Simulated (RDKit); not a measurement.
# CH4ClFOSi (SMILES C[Si](O)(F)Cl) at 3 levels

Wanted: a comparison of 3 runs (MMFF94, UFF, extended Hückel) of CH4ClFOSi. The job is set up through a Python script.

Program for the calculation: RDKit 2026.09.1.

1 further run of the same task is left out (set aside as unsound or not needed).

**1. The structure to begin with**

CH4ClFOSi: 9 atoms, total charge 0, spin state singlet. SMILES: `C[Si](O)(F)Cl`. The coordinates come from a PBE0-D4/def2-TZVP relaxation. This is one conformer, not always the lowest.

Bond lengths: C1–Si2 1.834 Å, Si2–O3 1.623 Å, Si2–F4 1.591 Å, Si2–Cl5 2.049 Å, C1–H6 1.091 Å, C1–H7 1.091 Å, C1–H8 1.092 Å, O3–H9 0.958 Å. Some angles: C1–Si2–O3 109.4°, C1–Si2–F4 110.3°, C1–Si2–Cl5 112.0°, O3–Si2–F4 109.9°, O3–Si2–Cl5 110.0°, F4–Si2–Cl5 105.2°, Si2–C1–H6 110.4°, Si2–C1–H7 110.5°, Si2–C1–H8 110.0°, Si2–O3–H9 119.2°.

**2. A single-point energy at MMFF94 (run 1)**

File mol.xyz:

```xyz
9

C     -1.142400    -0.178600     0.512200
Si     0.561300     0.218400    -0.038000
O      1.048100    -0.886600    -1.122500
F      1.553300     0.230300     1.206200
Cl     0.689400     2.097500    -0.845100
H     -1.833600    -0.141900    -0.331500
H     -1.476300     0.534700     1.267700
H     -1.171800    -1.182300     0.942400
H      1.860700    -0.738000    -1.608600
```

File ff.py:

```python
# MMFF94 energy with RDKit
import json
import numpy as np
from rdkit import Chem
from rdkit.Chem import AllChem
from rdkit.Chem import rdDetermineBonds

m = Chem.MolFromXYZFile("mol.xyz")
rdDetermineBonds.DetermineBonds(m, charge=0)
print("perceived SMILES:", Chem.MolToSmiles(Chem.RemoveHs(m)))
symbols = [a.GetSymbol() for a in m.GetAtoms()]
start = m.GetConformer().GetPositions().copy()

props = AllChem.MMFFGetMoleculeProperties(m, mmffVariant="MMFF94")
ff = AllChem.MMFFGetMoleculeForceField(m, props)
e = ff.CalcEnergy()
g = np.array(ff.CalcGrad()).reshape(-1, 3)
print(f"MMFF94 energy {e:.5f} kcal/mol, gradient norm {np.linalg.norm(g):.4f} kcal/mol/angstrom")
print("atom  type  charge   gradient")
for i, a in enumerate(symbols):
    print(f"{a:<2}{i + 1:<3} {props.GetMMFFAtomType(i):4d} {props.GetMMFFPartialCharge(i):8.4f}  " + " ".join(f"{c:9.4f}" for c in g[i]))
names = ["Bond", "Angle", "StretchBend", "Oop", "Torsion", "VdW", "Ele"]
terms = []
for name in names:
    for other in names:
        getattr(props, f"SetMMFF{other}Term")(other == name)
    terms.append(AllChem.MMFFGetMoleculeForceField(m, props).CalcEnergy())
    print(f"{name:<12} {terms[-1]:11.5f} kcal/mol")
json.dump(dict(symbols=symbols, start=start.tolist(), energy=e, gradient=g.tolist(), charges_other=[props.GetMMFFPartialCharge(i) for i in range(len(symbols))], atom_types=[str(props.GetMMFFAtomType(i)) for i in range(len(symbols))], energy_term_names=names, energy_terms=terms), open("results.json", "w"))
```

Started as:

```console
python ff.py
```

What it wrote:

```text
perceived SMILES: C[Si@](O)(F)Cl
MMFF94 energy -25.31076 kcal/mol, gradient norm 35.8485 kcal/mol/angstrom
atom  type  charge   gradient
C 1      1  -0.0805    -2.5891   -6.6431   -3.2506
Si2     19   1.1590     9.4792  -15.6446  -10.5291
O 3      6  -0.6974    -2.2434   13.3168   13.7762
F 4     11  -0.4110    -4.8871    7.2589   -5.9180
Cl5     12  -0.3701     2.6225    6.9655    6.0641
H 6      5   0.0000     3.1232    0.6230   -0.2696
H 7      5   0.0000     2.6874    0.1993   -1.3303
H 8      5   0.0000     2.9230    0.4822   -1.0972
H 9     21   0.4000   -11.1157   -6.5580    2.5545
Bond             0.67025 kcal/mol
Angle            1.42690 kcal/mol
StretchBend     -0.06158 kcal/mol
Oop              0.00000 kcal/mol
Torsion          0.03388 kcal/mol
VdW             -0.31427 kcal/mol
Ele            -27.06594 kcal/mol
```

Run time: 0.48 s. Hardware: 1 thread of Intel Xeon Platinum 8259CL at 2.50GHz (Skylake/Cascade Lake), shared host.

**3. The energy at UFF (run 2)**

File mol.sdf:

```

     RDKit          3D

  9  8  0  0  0  0  0  0  0  0999 V2000
   -1.1424   -0.1786    0.5122 C   0  0  0  0  0  0  0  0  0  0  0  0
    0.5613    0.2184   -0.0380 Si  0  0  2  0  0  4  0  0  0  0  0  0
    1.0481   -0.8866   -1.1225 O   0  0  0  0  0  0  0  0  0  0  0  0
    1.5533    0.2303    1.2062 F   0  0  0  0  0  0  0  0  0  0  0  0
    0.6894    2.0975   -0.8451 Cl  0  0  0  0  0  0  0  0  0  0  0  0
   -1.8336   -0.1419   -0.3315 H   0  0  0  0  0  0  0  0  0  0  0  0
   -1.4763    0.5347    1.2677 H   0  0  0  0  0  0  0  0  0  0  0  0
   -1.1718   -1.1823    0.9424 H   0  0  0  0  0  0  0  0  0  0  0  0
    1.8607   -0.7380   -1.6086 H   0  0  0  0  0  0  0  0  0  0  0  0
  2  1  1  0
  3  2  1  0
  2  4  1  1
  5  2  1  0
  6  1  1  0
  7  1  1  0
  8  1  1  0
  9  3  1  0
M  END
$$$$
```

File ff.py:

```python
# UFF energy with RDKit
import json
import numpy as np
from rdkit import Chem
from rdkit.Chem import AllChem

molecule = Chem.MolFromMolFile("mol.sdf", removeHs=False)
symbols = [a.GetSymbol() for a in molecule.GetAtoms()]
start = molecule.GetConformer().GetPositions().copy()

ff = AllChem.UFFGetMoleculeForceField(molecule)
e = ff.CalcEnergy()
g = np.array(ff.CalcGrad()).reshape(-1, 3)
print(f"UFF energy {e:.5f} kcal/mol, gradient norm {np.linalg.norm(g):.4f} kcal/mol/angstrom")
json.dump(dict(symbols=symbols, start=start.tolist(), energy=e, gradient=g.tolist()), open("results.json", "w"))
```

Started as:

```console
python ff.py
```

What it wrote:

```text
UFF energy 10.86842 kcal/mol, gradient norm 133.5196 kcal/mol/angstrom
```

Run time: 0.34 s. Hardware: 1 thread of Intel Xeon Platinum 8259CL at 2.50GHz (Skylake/Cascade Lake), shared host.

**4. Energy and one-electron properties at extended Hückel (run 3)**

mol.xyz is that of step 2.

File ff.py:

```python
import json
import numpy as np
from rdkit import Chem
from rdkit.Chem import AllChem
from rdkit.Chem import rdDetermineBonds
from rdkit.Chem import rdEHTTools

molecule = Chem.MolFromXYZFile("mol.xyz")
symbols = [a.GetSymbol() for a in molecule.GetAtoms()]
start = molecule.GetConformer().GetPositions().copy()

ok, res = rdEHTTools.RunMol(molecule, keepOverlapAndHamiltonianMatrices=True)
if not ok:
    raise RuntimeError("the extended Hueckel run failed")
eps = np.array(res.GetOrbitalEnergies())
nel = res.numElectrons
homo = (nel + 1) // 2 - 1
print(f"{res.numOrbitals} orbitals, {nel} valence electrons, sum of one-electron energies {res.totalEnergy:.4f} eV")
for i in range(max(0, homo - 3), min(len(eps), homo + 4)):
    print(f"{i + 1:4d} {eps[i]:10.4f} eV", "(HOMO)" if i == homo else "(LUMO)" if i == homo + 1 else "")
q = np.array(res.GetAtomicCharges())
print("Mulliken charges:", " ".join(f"{a}{i + 1}={c:+.3f}" for i, (a, c) in enumerate(zip(symbols, q))))
op = res.GetReducedOverlapPopulationMatrix()
pairs = [(k, i, op[i * (i + 1) // 2 + k]) for i in range(len(symbols)) for k in range(i) if abs(op[i * (i + 1) // 2 + k]) > 0.1]
print("reduced overlap populations above 0.1")
for k, i, p in pairs:
    print(f"  {symbols[k]}{k + 1}-{symbols[i]}{i + 1} {p:7.3f}")
json.dump(dict(symbols=symbols, start=start.tolist(), energy=res.totalEnergy * 23.060548, homo=eps[homo], lumo=eps[homo + 1] if homo + 1 < len(eps) else None, orbital_energies=eps.round(4).tolist(), charges_mulliken=q.tolist(), bond_orders=[[k + 1, i + 1, round(p, 4)] for k, i, p in pairs], nel=nel), open("results.json", "w"))
```

Started as:

```console
python ff.py
```

What it wrote:

```text
!!! Warning !!! Distance between atoms 9 and 3 (0.958485 A) is suspicious.
24 orbitals, 32 valence electrons, sum of one-electron energies -633.5817 eV
  13   -14.7507 eV
  14   -14.2342 eV
  15   -14.1022 eV
  16   -12.9943 eV (HOMO)
  17     2.4771 eV (LUMO)
  18     4.4395 eV
  19     4.9835 eV
Mulliken charges: C1=-0.486 Si2=+2.093 O3=-1.053 F4=-0.709 Cl5=-0.397 H6=+0.041 H7=+0.041 H8=+0.041 H9=+0.428
reduced overlap populations above 0.1
  C1-Si2   0.694
  Si2-O3   0.480
  Si2-F4   0.410
  Si2-Cl5   0.736
  C1-H6   0.784
  C1-H7   0.783
  C1-H8   0.781
  O3-H9   0.613
```

It took 0.46 s on 1 thread of Intel Xeon Platinum 8259CL at 2.50GHz (Skylake/Cascade Lake), shared host.

Atomic charges (e):

| atom | Mulliken |
| --- | --- |
| C1 | -0.486 |
| Si2 | +2.093 |
| O3 | -1.053 |
| F4 | -0.709 |
| Cl5 | -0.397 |
| H6 | +0.041 |
| H7 | +0.041 |
| H8 | +0.041 |
| H9 | +0.428 |

**5. All runs side by side**

| run | level | task | energy (Eh) | largest force (eV/Å) | wall time |
| --- | --- | --- | --- | --- | --- |
| 1 | MMFF94 | energy | -0.040335 | 0.915 | 0.48 s |
| 2 | UFF | energy | 0.017320 | 4.217 | 0.34 s |
| 3 | extended Hückel | properties | -23.283698 | – | 0.46 s |

**6. Results**

| quantity | value |
| --- | --- |
| run 3: sum of orbital energies | -23.28370 Eh |
| run 3: HOMO energy | -12.99 eV |
| run 3: LUMO energy | 2.48 eV |
| run 3: HOMO–LUMO gap | 15.47 eV |

Force-field and semi-empirical energies have zeros of their own, so their totals don't compare. All runs together took 1.3 s, the longest 0.48 s.
